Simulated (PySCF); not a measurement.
# C3H9BN2: NMR shifts at several levels of theory

How much do the NMR shifts of C3H9BN2 (`NB(N)C1CC1`) depend on the level of theory, and what does each level cost?

The runs use PySCF 2.14.0, with density-fitted response routines of our own; the level of theory stands in each step. All values are computed, except where a source is named. Atoms are numbered from 0 throughout.

### 1 The starting structure

15 atoms, charge 0, multiplicity 1; geometry from: GFN2-xTB.

Bonds of the start (Å): N0–B1 1.40, B1–N2 1.40, B1–C3 1.58, C3–C4 1.51, C4–C5 1.50, C5–C3 1.50, N0–H6 1.00, N0–H7 1.00, N2–H8 1.00, N2–H9 1.00, C3–H10 1.09, C4–H11 1.08, C4–H12 1.08, C5–H13 1.08, C5–H14 1.08.

### 2 Optimising the geometry at PBE0-D3(BJ)/def2-SVP

What the job is given:

```
{"job": {"xc": "PBE0", "basis": "def2-SVP", "d3": "d3bj", "grid": 1, "kind": "geom"}, "charge": 0, "multiplicity": 1}
N      1.475444    -1.059838     0.731867
B      0.976783     0.012454    -0.022825
N      1.768590     1.152758    -0.236189
C     -0.474781    -0.039264    -0.653782
C     -1.621477     0.703295    -0.018327
C     -1.609496    -0.791894    -0.018994
H      0.958834    -1.906144     0.884068
H      2.391921    -1.073807     1.142809
H      1.442257     1.951240    -0.748127
H      2.697236     1.267439     0.129003
H     -0.495390    -0.030925    -1.740233
H     -2.330642     1.213695    -0.654605
H     -1.440461     1.211060     0.917660
H     -2.313320    -1.309322    -0.655176
H     -1.429911    -1.292756     0.920938
```

The log of the run:

```text
step   0  E = -253.67685410  max force = 0.009423
step   1  E = -253.67812298  max force = 0.001929
step   2  E = -253.67814329  max force = 0.000470
step   3  E = -253.67815564  max force = 0.000991
step   4  E = -253.67816893  max force = 0.001138
step   5  E = -253.67820460  max force = 0.001084
step   6  E = -253.67823621  max force = 0.001550
step   7  E = -253.67828898  max force = 0.001831
step   8  E = -253.67861299  max force = 0.002446
step   9  E = -253.67858292  max force = 0.006079
step  10  E = -253.67903916  max force = 0.003665
step  11  E = -253.67921094  max force = 0.002590
step  12  E = -253.67944289  max force = 0.001804
step  13  E = -253.67954831  max force = 0.001427
step  14  E = -253.67959095  max force = 0.000901
step  15  E = -253.67961583  max force = 0.000755
step  16  E = -253.67962273  max force = 0.000815
step  17  E = -253.67962377  max force = 0.000637
step  18  E = -253.67961878  max force = 0.000547
step  19  E = -253.67962104  max force = 0.000344
step  20  E = -253.67962160  max force = 0.000191
step  21  E = -253.67962002  max force = 0.000238
optimisation converged
```

Run time: 1.8 min. Hardware: 1 thread, shared host.

Relaxation path:

```
step  energy from step 0 (eV)  largest force component (eV/Å)
   0                   0.0000                          0.4846
   1                  -0.0345                          0.0992
   2                  -0.0351                          0.0242
   3                  -0.0354                          0.0510
   4                  -0.0358                          0.0585
   5                  -0.0367                          0.0557
   6                  -0.0376                          0.0797
   7                  -0.0390                          0.0942
   8                  -0.0479                          0.1258
   9                  -0.0470                          0.3126
  10                  -0.0595                          0.1885
  11                  -0.0641                          0.1332
  12                  -0.0704                          0.0928
  13                  -0.0733                          0.0734
  14                  -0.0745                          0.0463
  15                  -0.0752                          0.0388
  16                  -0.0753                          0.0419
  17                  -0.0754                          0.0328
  18                  -0.0752                          0.0281
  19                  -0.0753                          0.0177
  20                  -0.0753                          0.0098
  21                  -0.0753                          0.0122
```

Distances of close pairs at the start and the end, largest changes first:

```
  bond  before (Å)  after (Å)  change (Å)
 N0–B1       1.403      1.419      +0.016
C5–H14       1.080      1.095      +0.015
C4–H12       1.080      1.095      +0.015
C5–H13       1.081      1.094      +0.013
C4–H11       1.081      1.094      +0.013
 B1–N2       1.405      1.417      +0.013
C3–H10       1.087      1.096      +0.010
 C3–C5       1.502      1.512      +0.010
```

The final coordinates are the input of the step that follows.

```
                         at the end point                value
  point group (found at 0.08 Å tolerance)                   Cs
rotational constants (GHz, main isotopes)  6.317, 2.461, 2.057
                        dipole moment (D)                 1.30
```

### 3 Nuclear shieldings: HF/pcSseg-1

What the job is given:

```
{"job": {"kind": "nmr", "xc": "HF", "basis": "pcSseg-1", "pop": false}, "charge": 0, "multiplicity": 1}
N      1.127440    -0.529435     1.283120
B      0.901627     0.180123     0.074834
N      1.945653     0.907241    -0.549384
C     -0.524681     0.163728    -0.595328
C     -1.772705     0.139806     0.258620
C     -1.391542    -1.072701    -0.519954
H      0.401788    -1.045962     1.757238
H      2.012268    -0.549003     1.768935
H      1.803127     1.418322    -1.407289
H      2.886844     0.975359    -0.189393
H     -0.625623     0.731959    -1.527555
H     -2.639500     0.716430    -0.076596
H     -1.645230     0.129430     1.345770
H     -1.994966    -1.336156    -1.393363
H     -0.993657    -1.940066     0.016404
```

Method: GIAO HF/pcSseg-1 NMR shielding, non-relativistic, gas phase.

The log of the run:

```text
final grid: 115168 points
cycle   1  E = -252.3820540500  dE =  1.337e+00  |g| = 4.424e-01  |ddm| = 3.155e+00
cycle   2  E = -252.4442491660  dE = -6.220e-02  |g| = 1.413e-01  |ddm| = 4.397e-01
cycle   3  E = -252.4495805685  dE = -5.331e-03  |g| = 6.023e-02  |ddm| = 1.601e-01
cycle   4  E = -252.4505374935  dE = -9.569e-04  |g| = 6.049e-03  |ddm| = 5.525e-02
cycle   5  E = -252.4505511100  dE = -1.362e-05  |g| = 1.769e-03  |ddm| = 8.149e-03
cycle   6  E = -252.4505523392  dE = -1.229e-06  |g| = 4.488e-04  |ddm| = 2.868e-03
cycle   7  E = -252.4505524488  dE = -1.096e-07  |g| = 1.615e-04  |ddm| = 8.306e-04
cycle   8  E = -252.4505524598  dE = -1.101e-08  |g| = 3.532e-05  |ddm| = 2.827e-04
cycle   9  E = -252.4505524605  dE = -6.435e-10  |g| = 8.376e-06  |ddm| = 8.781e-05
converged SCF energy = -252.4505524605

GIAO shielding tensors (ppm)
atom      isotropic    diamagn.    paramagn.     s11        s22        s33       span
  0 N      222.848     318.829     -95.981    181.094    226.927    260.523     79.429
  1 B       81.329     189.005    -107.676     58.707     68.450    116.832     58.125
  2 N      213.348     317.516    -104.167    167.270    211.183    261.592     94.323
  3 C      197.647     251.904     -54.257    164.328    182.897    245.716     81.388
  4 C      189.492     251.264     -61.772    162.613    179.564    226.299     63.686
  5 C      189.448     251.594     -62.146    162.577    179.603    226.164     63.587
  6 H       30.535      32.946      -2.411     22.497     31.270     37.838     15.342
  7 H       30.068      31.001      -0.933     22.909     26.595     40.699     17.790
  8 H       29.433      31.524      -2.091     22.706     27.410     38.184     15.478
  9 H       29.837      30.501      -0.664     22.932     26.368     40.211     17.278
 10 H       32.450      33.287      -0.837     24.743     29.698     42.910     18.168
 11 H       31.276      30.885       0.391     24.972     26.381     42.476     17.504
 12 H       31.625      32.077      -0.452     24.931     29.419     40.526     15.594
 13 H       31.269      30.884       0.385     24.972     26.370     42.463     17.491
 14 H       31.610      32.042      -0.433     24.907     29.415     40.508     15.601
```

It took 4.4 s on 1 thread, shared host.

Shifts follow as δ = σ(reference) − σ, with reference shieldings (ppm) from runs at the same level and on the same kind of geometry: 1H TMS 31.69, 13C TMS 190.8, 15N NH3 265.7, 11B BF3·OEt2 115.3. The references are single molecules in the gas phase, so shifts against H2O, NH3, PH3, H3PO4 or CFCl3 are not on the usual liquid scales and can be off by tens of ppm. Atoms listed in one row are averaged.

```
         atoms                               environment  σ (ppm)  δ (ppm)
        C4, C5                three-membered-ring carbon    189.5      1.4
            C3                three-membered-ring carbon    197.6     -6.8
H6, H7, H8, H9        hydrogen on a nitrogen bonded to B    29.97     1.72
      H11, H13  hydrogen on a three-membered-ring carbon    31.27     0.41
      H12, H14  hydrogen on a three-membered-ring carbon    31.62     0.07
           H10  hydrogen on a three-membered-ring carbon    32.45    -0.76
        N0, N2                 nitrogen bonded to B, 2 H    218.1     47.6
            B1                    boron bonded to C, 2 N     81.3     34.0
```

### 4 NMR shieldings: LDA/pcSseg-1

Settings changed since step 3:

```diff
@@ -1,2 +1,2 @@
-{"job": {"kind": "nmr", "xc": "HF", "basis": "pcSseg-1", "pop": false}, "charge": 0, "multiplicity": 1}
+{"job": {"kind": "nmr", "xc": "LDA", "basis": "pcSseg-1", "pop": false}, "charge": 0, "multiplicity": 1}
 N      1.127440    -0.529435     1.283120
```

Method: GIAO LDA/pcSseg-1 NMR shielding, non-relativistic, gas phase.

The log of the run:

```text
coarse grid: 12048 points
cycle   1  E = -251.6281560207  dE =  5.547e-01  |g| = 7.785e-01  |ddm| = 3.321e+00
cycle   2  E = -251.3689198506  dE =  2.592e-01  |g| = 1.309e+00  |ddm| = 1.778e+00
cycle   3  E = -251.7776961953  dE = -4.088e-01  |g| = 6.861e-02  |ddm| = 1.207e+00
cycle   4  E = -251.7785695603  dE = -8.734e-04  |g| = 3.351e-02  |ddm| = 7.883e-02
cycle   5  E = -251.7788062453  dE = -2.367e-04  |g| = 1.170e-02  |ddm| = 3.045e-02
cycle   6  E = -251.7788333316  dE = -2.709e-05  |g| = 3.782e-03  |ddm| = 1.062e-02
cycle   7  E = -251.7788366008  dE = -3.269e-06  |g| = 8.425e-04  |ddm| = 3.225e-03
final grid: 115168 points
cycle   8  E = -251.8421145192  dE = -5.814e-05  |g| = 8.951e-03  |ddm| = 3.266e-02
cycle   9  E = -251.8420779388  dE =  3.658e-05  |g| = 1.591e-02  |ddm| = 1.581e-02
cycle  10  E = -251.8421314500  dE = -5.351e-05  |g| = 1.232e-03  |ddm| = 1.043e-02
cycle  11  E = -251.8421317624  dE = -3.124e-07  |g| = 4.053e-04  |ddm| = 1.129e-03
cycle  12  E = -251.8421317971  dE = -3.472e-08  |g| = 7.776e-05  |ddm| = 3.385e-04
cycle  13  E = -251.8421317981  dE = -9.915e-10  |g| = 4.132e-05  |ddm| = 8.465e-05
cycle  14  E = -251.8421317985  dE = -3.889e-10  |g| = 3.974e-06  |ddm| = 3.517e-05
converged SCF energy = -251.8421317985

GIAO shielding tensors (ppm)
atom      isotropic    diamagn.    paramagn.     s11        s22        s33       span
  0 N      209.270     317.087    -107.817    157.992    218.187    251.631     93.639
  1 B       64.392     192.783    -128.391     38.680     47.332    107.164     68.484
  2 N      195.412     315.298    -119.886    141.452    196.323    248.462    107.009
  3 C      179.820     251.661     -71.841    144.180    168.875    226.403     82.223
  4 C      173.295     253.051     -79.756    145.146    166.635    208.104     62.957
  5 C      173.255     253.310     -80.055    145.105    166.674    207.986     62.881
  6 H       29.611      32.511      -2.901     22.611     30.442     35.778     13.167
  7 H       29.267      30.362      -1.095     23.238     25.869     38.694     15.456
  8 H       28.500      30.961      -2.460     22.733     26.687     36.081     13.347
  9 H       28.891      29.845      -0.954     23.026     25.315     38.332     15.306
 10 H       31.201      32.382      -1.181     24.298     28.916     40.389     16.091
 11 H       30.249      29.953       0.296     24.353     26.010     40.385     16.032
 12 H       30.667      31.680      -1.013     24.472     29.084     38.446     13.974
 13 H       30.243      29.933       0.310     24.354     26.001     40.375     16.021
 14 H       30.653      31.632      -0.979     24.449     29.080     38.430     13.981
```

Run time: 13 s. Hardware: 1 thread, shared host.

In short: δ C4 7.4, C3 0.9, N0 69.6, B1 28.5, H6 1.76, H11 0.58 ppm (means over like atoms).

### 5 Nuclear shieldings: PBE/pcSseg-1

Settings changed since step 4:

```diff
@@ -1,2 +1,2 @@
-{"job": {"kind": "nmr", "xc": "LDA", "basis": "pcSseg-1", "pop": false}, "charge": 0, "multiplicity": 1}
+{"job": {"kind": "nmr", "xc": "PBE", "basis": "pcSseg-1", "pop": false}, "charge": 0, "multiplicity": 1}
 N      1.127440    -0.529435     1.283120
```

Method: GIAO PBE/pcSseg-1 NMR shielding, non-relativistic, gas phase.

The log of the run:

```text
coarse grid: 12048 points
cycle   1  E = -253.6077277161  dE =  5.662e-01  |g| = 7.584e-01  |ddm| = 3.318e+00
cycle   2  E = -253.3780160544  dE =  2.297e-01  |g| = 1.245e+00  |ddm| = 1.747e+00
cycle   3  E = -253.7495858012  dE = -3.716e-01  |g| = 6.476e-02  |ddm| = 1.170e+00
cycle   4  E = -253.7503754598  dE = -7.897e-04  |g| = 3.136e-02  |ddm| = 7.373e-02
cycle   5  E = -253.7505851743  dE = -2.097e-04  |g| = 1.068e-02  |ddm| = 2.876e-02
cycle   6  E = -253.7506081810  dE = -2.301e-05  |g| = 3.304e-03  |ddm| = 9.986e-03
cycle   7  E = -253.7506107123  dE = -2.531e-06  |g| = 7.412e-04  |ddm| = 2.855e-03
final grid: 115168 points
cycle   8  E = -253.7894174122  dE = -3.347e-05  |g| = 1.796e-02  |ddm| = 4.029e-02
cycle   9  E = -253.7892924803  dE =  1.249e-04  |g| = 2.976e-02  |ddm| = 3.461e-02
cycle  10  E = -253.7894899582  dE = -1.975e-04  |g| = 1.647e-03  |ddm| = 2.179e-02
cycle  11  E = -253.7894905330  dE = -5.748e-07  |g| = 5.946e-04  |ddm| = 1.582e-03
cycle  12  E = -253.7894906078  dE = -7.484e-08  |g| = 1.141e-04  |ddm| = 4.816e-04
cycle  13  E = -253.7894906105  dE = -2.647e-09  |g| = 4.424e-05  |ddm| = 1.109e-04
cycle  14  E = -253.7894906109  dE = -3.967e-10  |g| = 1.382e-05  |ddm| = 4.112e-05
converged SCF energy = -253.7894906109

GIAO shielding tensors (ppm)
atom      isotropic    diamagn.    paramagn.     s11        s22        s33       span
  0 N      208.550     316.469    -107.919    162.245    213.963    249.443     87.198
  1 B       67.902     193.595    -125.693     43.958     51.895    107.853     63.895
  2 N      196.282     314.689    -118.407    147.070    193.912    247.865    100.795
  3 C      179.780     250.932     -71.152    145.806    167.710    225.824     80.019
  4 C      172.304     252.415     -80.111    145.412    164.912    206.589     61.177
  5 C      172.268     252.661     -80.394    145.380    164.950    206.474     61.093
  6 H       30.063      33.014      -2.952     23.120     30.965     36.103     12.984
  7 H       29.733      30.838      -1.105     23.782     26.496     38.922     15.140
  8 H       28.995      31.431      -2.436     23.252     27.312     36.421     13.169
  9 H       29.346      30.290      -0.944     23.536     25.931     38.572     15.036
 10 H       31.670      32.903      -1.233     24.844     29.508     40.659     15.815
 11 H       30.654      30.293       0.361     24.864     26.631     40.467     15.603
 12 H       31.061      32.124      -1.064     24.965     29.643     38.574     13.610
 13 H       30.648      30.266       0.382     24.865     26.623     40.457     15.592
 14 H       31.047      32.068      -1.021     24.943     29.640     38.559     13.616
```

Wall time 17 s (1 thread, shared host).

This run: δ C4 7.7, C3 0.3, N0 62.6, B1 26.9, H6 1.66, H11 0.55 ppm (means over like atoms).

[end of part 1 of 2]
